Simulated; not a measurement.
# ZnO (wurtzite type): from bands to localised orbitals, part 4 of 4

Where do the localised orbitals of ZnO (wurtzite type) sit, how far are they spread, and how do the settings change that? Plan: PBE, anion s p, 6×6×4; PBE, anion s p, 6×6×2; PBE, anion s p, 12×12×4; PBE, anion p, 6×6×4; PBE, metal d and anion p, 6×6×4; PBE, metal d, 6×6×4; r2SCAN, anion s p, 6×6×4; r2SCAN, metal d and anion p, 6×6×4; r2SCAN, metal d, 6×6×4; HSE06, anion s p, 6×6×4; HSE06, anion p, 6×6×4 (level, trial orbitals, Wannier mesh).

Plane waves, PAW. The steps go on from the part before.

## (10) r2SCAN, metal d, 6×6×4

input.yaml reads:

```yaml
crystal:
  lattice:
    - [3.2353408641, 1.0e-10, 0.0]
    - [-1.6176704321, 2.8018873782, 0.0]
    - [0.0, 0.0, 5.2109518316]
  atoms:
    - { symbol: Zn, position: [0.3333333333, 0.6666666667, -0.0023477534] }
    - { symbol: Zn, position: [0.6666666667, 0.3333333333, 0.4976522466] }
    - { symbol: O, position: [0.3333333333, 0.6666666667, 0.3773477534] }
    - { symbol: O, position: [0.6666666667, 0.3333333333, 0.8773477534] }
kpoints:
  mp_grid: { grid: [9, 9, 4] }
  band_path:
    path:
      - [[0.0, 0.0, 0.0], [0.5, 3.269960524431e-17, 0.0], [0.3333333333333, 0.3333333333333, 0.0], [0.0, 0.0, 0.0], [0.0, 0.0, 0.5], [0.5, 3.269960524431e-17, 0.5], [0.3333333333333, 0.3333333333333, 0.5], [0.0, 0.0, 0.5]]
      - [[0.5, 3.269960524431e-17, 0.5], [0.5, 3.269960524431e-17, 0.0]]
      - [[0.3333333333333, 0.3333333333333, 0.5], [0.3333333333333, 0.3333333333333, 0.0]]
    npoints: 10
hamiltonian:
  xc: r2scan
scf:
  occupations: { method: fixed }
  n_extra_bands: 6
output:
  forces: false
  stress: false
  eigenvalues: true
  wannier:
    kmesh: [6, 6, 4]
    projections: [{ species: Zn, l: d, shell: 3 }]
    minimise: true
    write_hr: true
    conv_tol: 1.0e-08
    max_iter: 3000
  write_density: true
  write_potential: true
  elf: true
  volumetric_format: npy
```

The run is started by

```sh
$ dft run input.yaml --threads 4 --pin off --max-ram 3686MiB --backend cpu --events-out ev --progress --plain --runs-dir out
```

The log of the run:

```text
Warning: RAYON_NUM_THREADS=4 ignored (pool sized by the plan → 4); use --threads N
scf.n_extra_bands = 6 over 18 filled bands (N_el = 36.0): the run solves 24 bands
Engine: dft, aarch64-unknown-linux-gnu
Pseudopotentials: kind: paw
Pseudopotential: Zn, paw, valence charge 12, recommended cutoff 500 eV (meta_gga), Zn.paw
Pseudopotential: O, paw, valence charge 6, recommended cutoff 500 eV (meta_gga), O.paw
Functional definition: r2SCAN
  parameter k0 = 0.174
  parameter k1 = 0.065
  parameter a1 = 4.9479
  exchange = r2scan_x(k0 = k0, k1 = k1, a1 = a1)
  correlation = r2scan_c
Crystal: 4 atoms, lattice volume = 47.238 Å³
Basis set: ecut = 500 eV, 1165 PW (Γ), exchange–correlation on 96×96×160 points (64 copies of the dense FFT grid, shifted against one another)
Bands: 24, of which v1, the nominal top of the filled ones, is band 18 counted from 1 (17 counted from 0)
Symmetry: 12 space group operations
Space group: P63mc (ITA 186), of the structure as read, at distance tolerance 3.6e-5 Å
k-points: 36 of 324 (time reversal used)
Non-local potential: Zn, projectors of the file, l = 0: 2, l = 1: 2, l = 2: 3, l = 3: 1
Non-local potential: O, projectors of the file, l = 0: 2, l = 1: 2, l = 2: 1
PAW form: soft (Blöchl's): semilocal exchange-correlation on the pseudo side does not see the compensation charge
PAW frozen core: Zn, regenerated for the run's functional (the file was generated under x = pbe(κ = 0.804, μ = 0.2195149727645171), c = pbe(β = 0.06672455060314922))
PAW frozen core: O, regenerated for the run's functional (the file was generated under x = pbe(κ = 0.804, μ = 0.2195149727645171), c = pbe(β = 0.06672455060314922))
PAW one-centre angular grid: Zn, 590 points (default); XC on 261 of its mesh's 2673 points in the sphere
PAW one-centre angular grid: O, 302 points (default); XC on 160 Gauss nodes
Initial density: superposition of atomic densities (neutral atoms: chi_scale 0, normalization atom), corrected by the library's trained network
Initial wavefunctions: pseudopotential atomic-orbital guess
Functional: x = r2scan, c = r2scan; τ floored in thin density (d = 2e-4 eV/Å³)
SCF iter   1: F=—  HF=-7789.831964 eV  |F-HF|=—  |Δ(HF+E_count)|=         —  Δρ=2.03e-2  dr2=9.47e-2  dr2_τ=1.00e-1  ethr=1.77e-3  ⟨swp⟩=5.0  Hψ=3352  notcnv=0  defer=136
preconditioner: auto → Resta (q_TF=auto, 2.608 Å⁻¹)  ε∞=5.6  [insulator: Δε(μ)=1.381 eV  Ē_g=15.140 eV  n_scr=22 (ndim 8)  ℏωp=32.4 eV  f_vac=0.033  ε∞_Penn≈5.6]
SCF iter   2: F=—  HF=-7789.856314 eV  |F-HF|=—  |Δ(HF+E_count)|=   2.43e-2  Δρ=4.86e-3  dr2=9.05e-3  dr2_τ=6.76e-4  ethr=2.63e-4  ⟨swp⟩=2.2  Hψ=1820  notcnv=0  defer=134
SCF iter   3: F=—  HF=-7789.853741 eV  |F-HF|=—  |Δ(HF+E_count)|=   2.57e-3  Δρ=4.73e-3  dr2=5.21e-3  dr2_τ=2.14e-4  ethr=2.51e-5  ⟨swp⟩=2.0  Hψ=1445  notcnv=0  defer=142
SCF iter   4: F=—  HF=-7789.852615 eV  |F-HF|=—  |Δ(HF+E_count)|=   1.13e-3  Δρ=5.28e-4  dr2=1.07e-4  dr2_τ=2.80e-5  ethr=1.45e-5  ⟨swp⟩=3.0  Hψ=1426  notcnv=0  defer=142
SCF iter   5: F=—  HF=-7789.852680 eV  |F-HF|=—  |Δ(HF+E_count)|=   6.51e-5  Δρ=2.83e-4  dr2=2.09e-5  dr2_τ=1.93e-6  ethr=2.96e-7  ⟨swp⟩=2.6  Hψ=1561  notcnv=0  defer=105
SCF iter   6: F=—  HF=-7789.852702 eV  |F-HF|=—  |Δ(HF+E_count)|=   2.18e-5  Δρ=4.58e-5  dr2=1.29e-6  dr2_τ=2.42e-8  ethr=5.81e-8  ⟨swp⟩=2.0  Hψ=1255  notcnv=0  defer=70
SCF iter   7: F=—  HF=-7789.852702 eV  |F-HF|=—  |Δ(HF+E_count)|=   2.04e-7  Δρ=1.61e-5  dr2=1.02e-7  dr2_τ=7.86e-9  ethr=3.58e-9  ⟨swp⟩=2.2  Hψ=1397  notcnv=0  defer=70
SCF iter   8: F=-7789.852702 eV  HF=-7789.852702 eV  |F-HF|=3.78e-8  |Δ(HF+E_count)|=   1.97e-8  Δρ=1.04e-5  dr2=5.08e-8  dr2_τ=3.85e-9  ethr=2.78e-10  ⟨swp⟩=7.0  Hψ=3221  notcnv=0
SCF 1 converged in 8 iterations: F = -7789.852702 eV  dr2 = 5.08e-8
NSCF: frozen V_eff on 93 k-points
NSCF: frozen V_eff on 24 k-points
the Wannier pass solved 24 of the 144 points of its mesh, and has the states at the others by symmetry: states obtained by the crystal's operations at points that were solved too leave a residual of 2.88e-13 eV (read by the count's bands and the next), within 6.67e-6 eV
SCF converged after 8 iterations
Free energy (F): -7789.852702 eV
Harris-Foulkes:  -7789.852702 eV  (|F-HF|=3.78e-8)
Internal energy: -7789.852702 eV  (E = F + TS)
E sigma→0 (E₀):  -7789.852702 eV
Fermi energy:    6.969170 eV
--- Per-component energies (eV) ---
  E_band       = 49.661737
  E_kinetic    = 612.819583
  E_local      = -4005.946157  (includes V_loc(G=0)·N_el)
  E_nonlocal   = 1342.605529
  E_hartree    = 1653.196521
  E_xc         = -392.762116
  E_vxc        = -315.764405  (∫ρ·V_xc dr)
  E_paw        = -4029.074523  (= ΣΔE_a)
  E_vpaw       = -909.586528  (= ΣTr[D̂ρ^β])
  E_aug_tail   = 0.001863  (compensation charges beyond the density's cutoff)
  E_vtau       = 19.147007  (kinetic-family band-sum trace: ∫τ·v_τ [+ j·A + Jᵃ·Aᵃ] dr)
  E_ewald      = -2970.264283
  E_core_change = -0.429119  (= ΣΔE_core)
  E_smearing   = -0.000000  (= −TS)
  E_closure    = -0.000000  (closes the sum)
  Σ components = -7789.852702   (vs F -7789.852702, Δ=0.00e0)
--- Band table (eV; the first three rows and the last of 36) ---
  k-point 0: bands = ["-12.1578", "-11.4584", "1.1135", "1.1135", "1.1703", "1.2392", "1.3202", "1.3202", "2.3811", "2.3811", "2.5891", "2.5891", "2.8642", "6.1541", "6.1541", "6.8731", "6.9692", "6.9692", "8.2069", "12.8565", "15.8018", "20.7367", "20.7367", "21.9093"]
  k-point 1: bands = ["-12.0598", "-11.5655", "1.0303", "1.0702", "1.1318", "1.1318", "1.2767", "1.2767", "2.4215", "2.4215", "2.5699", "2.5699", "3.5079", "5.9762", "6.2760", "6.2760", "6.8527", "6.8527", "9.2976", "12.2724", "16.3341", "20.1116", "20.7548", "20.7548"]
  k-point 2: bands = ["-11.8172", "-11.8172", "0.9334", "0.9334", "1.1919", "1.1919", "1.1919", "1.1919", "2.5060", "2.5060", "2.5060", "2.5060", "4.7199", "4.7199", "6.5670", "6.5670", "6.5670", "6.5670", "10.9082", "10.9082", "17.8130", "17.8130", "21.0263", "21.0263"]
  k-point 35: bands = ["-11.3247", "-11.3247", "1.1381", "1.1381", "1.3441", "1.3441", "1.9229", "1.9229", "2.3872", "2.3872", "2.9042", "2.9042", "3.2179", "3.2179", "4.2270", "4.2270", "5.6800", "5.6800", "15.4976", "15.4976", "15.7011", "15.7011", "16.6071", "16.6071"]
Wannier search: line search 1 of at most 3000: gauge-dependent spread (as the search counts it) 0.2366497 Å², largest recent change 1.7e-2 Å² and fall left 3.3e-5 Å² against conv_tol 1.0e-8 Å², 0 stops escaped
WARN: <dir> 148 periodic images of 148 elements of H(R) lie 4.88e-4 to 1.95e-3 Å beyond their element's nearest image, near the 9.77e-4 Å window within which an element is shared among its images; whether they share it moves the interpolated H(k) by 1.5e-2 eV (Frobenius norm, root mean square over the Brillouin zone); at the model's own mesh points H(k) does not change
```

Wall time 11 s (4 threads of Arm Neoverse N1, shared host); peak memory 0.47 GiB.

wannier.win names the bands that the functions span: combinations of 3-18 (counted from 1; 18 are filled). Combinations are drawn from entangled bands, so such a model needn't follow any one band.

The head of wannier.spreads.toml:

```toml
omega_i_ang2 = 7.628350782342068
omega_d_ang2 = 0.022387267582817817
omega_od_ang2 = 0.20029977297454174
omega_total_ang2 = 7.8510378228994275
least_projectability = 0.8433394268777631
b_vectors_match_mmn = true
n_iter = 30
converged = true
rejected_fitted_steps = 1
```

The functions (centres in Å, on-site energies from the top of the filled bands):

```csv
n,x,y,z,spread (Å²),on-site (eV),nearest atoms,distance (Å)
1,-0.028,1.852,0.069,0.918,-5.005,Zn1,0.09
2,0.000,1.866,-0.014,0.616,-4.717,Zn1,0.00
3,0.000,1.869,-0.015,0.616,-4.717,Zn1,0.00
4,-0.027,1.948,-0.058,0.888,-5.016,Zn1,0.10
5,0.056,1.805,-0.058,0.888,-5.016,Zn1,0.10
6,1.646,0.950,2.674,0.918,-5.005,Zn2,0.09
7,1.618,0.936,2.591,0.616,-4.717,Zn2,0.00
8,1.618,0.933,2.591,0.616,-4.717,Zn2,0.00
9,1.645,0.854,2.547,0.888,-5.016,Zn2,0.10
10,1.562,0.997,2.547,0.888,-5.016,Zn2,0.10
```

Along the path each interpolated band stays within 0.25, 0.25, 0.23, 0.22, 0.48, 0.59, 0.08, 0.24, 0.34, 0.46 eV of the nearest computed level, from the lowest band up.

## (11) HSE06, anion s p, 6×6×4

input.yaml reads:

```yaml
crystal:
  lattice:
    - [3.2353408641, 1.0e-10, 0.0]
    - [-1.6176704321, 2.8018873782, 0.0]
    - [0.0, 0.0, 5.2109518316]
  atoms:
    - { symbol: Zn, position: [0.3333333333, 0.6666666667, -0.0023477534] }
    - { symbol: Zn, position: [0.6666666667, 0.3333333333, 0.4976522466] }
    - { symbol: O, position: [0.3333333333, 0.6666666667, 0.3773477534] }
    - { symbol: O, position: [0.6666666667, 0.3333333333, 0.8773477534] }
kpoints:
  mp_grid: { grid: [6, 6, 4] }
  band_path:
    path:
      - [0.0, 0.0, 0.0]
      - [0.5, 0.0, 0.0]
      - [0.3333333333, 0.3333333333, 0.0]
      - [0.0, 0.0, 0.5]
      - [0.5, 0.0, 0.5]
      - [0.3333333333, 0.3333333333, 0.5]
    npoints: 1
hamiltonian:
  xc: hse06
scf:
  occupations: { method: fixed }
  n_extra_bands: 6
output:
  forces: false
  stress: false
  eigenvalues: true
  wannier:
    kmesh: [6, 6, 4]
    projections: [{ species: O, l: s, shell: 2 }, { species: O, l: p, shell: 2 }]
    minimise: true
    write_hr: true
    conv_tol: 1.0e-08
    max_iter: 3000
  write_density: true
  write_potential: true
  elf: true
  volumetric_format: npy
```

The run is started by

```sh
$ dft run input.yaml --threads 4 --pin off --max-ram 3686MiB --backend cpu --events-out ev --progress --plain --runs-dir out
```

The log of the run (excerpt; [...] marks lines left out):

```text
Warning: RAYON_NUM_THREADS=4 ignored (pool sized by the plan → 4); use --threads N
scf.n_extra_bands = 6 over 18 filled bands (N_el = 36.0): the run solves 24 bands
[...]
[... 3 set-up lines as earlier in the session ...]
Functional definition: HSE06
[...]
Free energy (F): -7773.412068 eV
Frozen-core exchange: fock
[...]
E sigma→0 (E₀):  -7773.412068 eV
Fermi energy:    6.049409 eV
[...]
--- Band table (eV; the first three rows and the last of 21) ---
[... band rows left out ...]
[...]
Wannier search: line search 1 of at most 3000: gauge-dependent spread (as the search counts it) 1.4406686 Å², largest recent change 1.7e-1 Å² and fall left 7.9e-3 Å² against conv_tol 1.0e-8 Å², 0 stops escaped
```

Run time: 3.3 min. Hardware: 4 threads of Arm Neoverse N1, shared host; peak memory 1.4 GiB.

wannier.win names the bands that the functions span: 1-2, combinations of 3-18 (counted from 1; 18 are filled). Combinations are drawn from entangled bands, so such a model needn't follow any one band.

The head of wannier.spreads.toml:

```toml
omega_i_ang2 = 10.715970449187239
omega_d_ang2 = 0.026299735422290877
omega_od_ang2 = 0.5179947842305318
omega_total_ang2 = 11.260264968840062
least_projectability = 0.706005772161992
b_vectors_match_mmn = true
n_iter = 27
converged = true
rejected_fitted_steps = 2
```

The functions (centres in Å, on-site energies from the top of the filled bands):

```
n       x      y      z  spread (Å²)  on-site (eV)  nearest atoms  distance (Å)
1  -0.318  1.684  2.096        1.396        -6.453             O3          0.39
2   1.936  1.118  4.701        1.396        -6.453             O4          0.39
3   0.000  1.868  1.588        1.443        -6.371             O3          0.38
4   0.318  1.684  2.096        1.396        -6.453             O3          0.39
5   0.000  2.235  2.096        1.396        -6.453             O3          0.39
6   1.618  0.934  4.194        1.443        -6.371             O4          0.38
7   1.300  1.118  4.701        1.396        -6.453             O4          0.39
8   1.618  0.567  4.701        1.396        -6.453             O4          0.39
```

## (12) HSE06, anion p, 6×6×4

Edit input.yaml of step 11 so:

```diff
@@ -32,3 +32,3 @@
     kmesh: [6, 6, 4]
-    projections: [{ species: O, l: s, shell: 2 }, { species: O, l: p, shell: 2 }]
+    projections: [{ species: O, l: p, shell: 2 }]
     minimise: true
@@ -37,5 +37 @@
     max_iter: 3000
-  write_density: true
-  write_potential: true
-  elf: true
-  volumetric_format: npy
```

The run is started by

```sh
$ dft run input.yaml --threads 4 --pin off --max-ram 3686MiB --backend cpu --events-out ev --progress --plain --runs-dir out
```

The log of the run (excerpt; [...] marks lines left out):

```text
Warning: RAYON_NUM_THREADS=4 ignored (pool sized by the plan → 4); use --threads N
scf.n_extra_bands = 6 over 18 filled bands (N_el = 36.0): the run solves 24 bands
[...]
[... 4 set-up lines as earlier in the session ...]
[...]
Free energy (F): -7773.412068 eV
Frozen-core exchange: fock
[...]
E sigma→0 (E₀):  -7773.412068 eV
Fermi energy:    6.049409 eV
[...]
--- Band table (eV; the first three rows and the last of 21) ---
[... band rows left out ...]
[...]
Wannier search: line search 1 of at most 3000: gauge-dependent spread (as the search counts it) 0.2806032 Å², largest recent change 1.5e-2 Å² and fall left 3.7e-5 Å² against conv_tol 1.0e-8 Å², 0 stops escaped
```

Run time: 3.3 min. Hardware: 4 threads of Arm Neoverse N1, shared host; peak memory 1.4 GiB.

wannier.win names the bands that the functions span: combinations of 3-18 (counted from 1; 18 are filled). Combinations are drawn from entangled bands, so such a model needn't follow any one band.

The head of wannier.spreads.toml:

```toml
omega_i_ang2 = 10.761466170566592
omega_d_ang2 = 0.03556291014799961
omega_od_ang2 = 0.24416082691064367
omega_total_ang2 = 11.041189907625236
least_projectability = 0.7312802196185896
b_vectors_match_mmn = true
n_iter = 29
converged = true
rejected_fitted_steps = 0
```

The functions (centres in Å, on-site energies from the top of the filled bands):

| n | x | y | z | spread (Å²) | on-site (eV) | nearest atoms | distance (Å) |
| --- | --- | --- | --- | --- | --- | --- | --- |
| 1 | -0.014 | 1.860 | 1.850 | 1.877 | -2.322 | O3 | 0.12 |
| 2 | 0.062 | 1.779 | 2.031 | 1.822 | -2.319 | O3 | 0.13 |
| 3 | -0.046 | 1.966 | 2.031 | 1.822 | -2.319 | O3 | 0.13 |
| 4 | 1.632 | 0.942 | 4.455 | 1.877 | -2.322 | O4 | 0.12 |
| 5 | 1.556 | 1.023 | 4.637 | 1.822 | -2.319 | O4 | 0.13 |
| 6 | 1.664 | 0.836 | 4.637 | 1.822 | -2.319 | O4 | 0.13 |

## (13) All runs side by side

```
                               run  functions  total spread (Å²)  invariant part (Å²)  mean spread (Å²)  largest miss of a band (eV)     time
             PBE, anion s p, 6×6×4          8             11.878               11.380             1.485                         0.93    5.7 s
             PBE, anion s p, 6×6×2          8             11.138               10.616             1.392                         0.93    5.1 s
           PBE, anion s p, 12×12×4          8             14.291               13.784             1.786                         0.93    8.3 s
               PBE, anion p, 6×6×4          6             12.024               11.753             2.004                         1.02    5.6 s
   PBE, metal d and anion p, 6×6×4         16              9.499                9.209             0.594                         0.10    6.9 s
               PBE, metal d, 6×6×4         10              7.958                7.731             0.796                         0.56    6.3 s
          r2SCAN, anion s p, 6×6×4          8             11.567               11.069             1.446                         0.99     11 s
r2SCAN, metal d and anion p, 6×6×4         16              9.214                8.960             0.576                         0.07     12 s
            r2SCAN, metal d, 6×6×4         10              7.851                7.628             0.785                         0.59     11 s
           HSE06, anion s p, 6×6×4          8             11.260               10.716             1.408                  not checked  3.3 min
             HSE06, anion p, 6×6×4          6             11.041               10.761             1.840                  not checked  3.3 min
```

## (14) Results

What follows sums up all 4 parts.

```
                                        quantity                                 value
             total spread, PBE, anion s p, 6×6×4             11.88 Å² over 8 functions
             total spread, PBE, anion s p, 6×6×2             11.14 Å² over 8 functions
           total spread, PBE, anion s p, 12×12×4             14.29 Å² over 8 functions
               total spread, PBE, anion p, 6×6×4             12.02 Å² over 6 functions
   total spread, PBE, metal d and anion p, 6×6×4             9.50 Å² over 16 functions
               total spread, PBE, metal d, 6×6×4             7.96 Å² over 10 functions
          total spread, r2SCAN, anion s p, 6×6×4             11.57 Å² over 8 functions
total spread, r2SCAN, metal d and anion p, 6×6×4             9.21 Å² over 16 functions
            total spread, r2SCAN, metal d, 6×6×4             7.85 Å² over 10 functions
           total spread, HSE06, anion s p, 6×6×4             11.26 Å² over 8 functions
             total spread, HSE06, anion p, 6×6×4             11.04 Å² over 6 functions
                        centres of the first set  0.41 to 0.42 Å from the nearest atom
```

In words: With PBE, anion s p, 6×6×4 the 8 functions move off the atoms, with a mean spread of 1.48 Å²; 96 % of the total is gauge invariant. The total spread goes from 11.14 Å² on 6×6×2 to 14.29 Å² on 12×12×4: finite differences in k understate it on coarse meshes, while the largest miss of a band stays at 0.93 eV. On one set and mesh the functional gives 11.88 (PBE), 11.57 (r2SCAN), 11.26 (HSE06) Å².
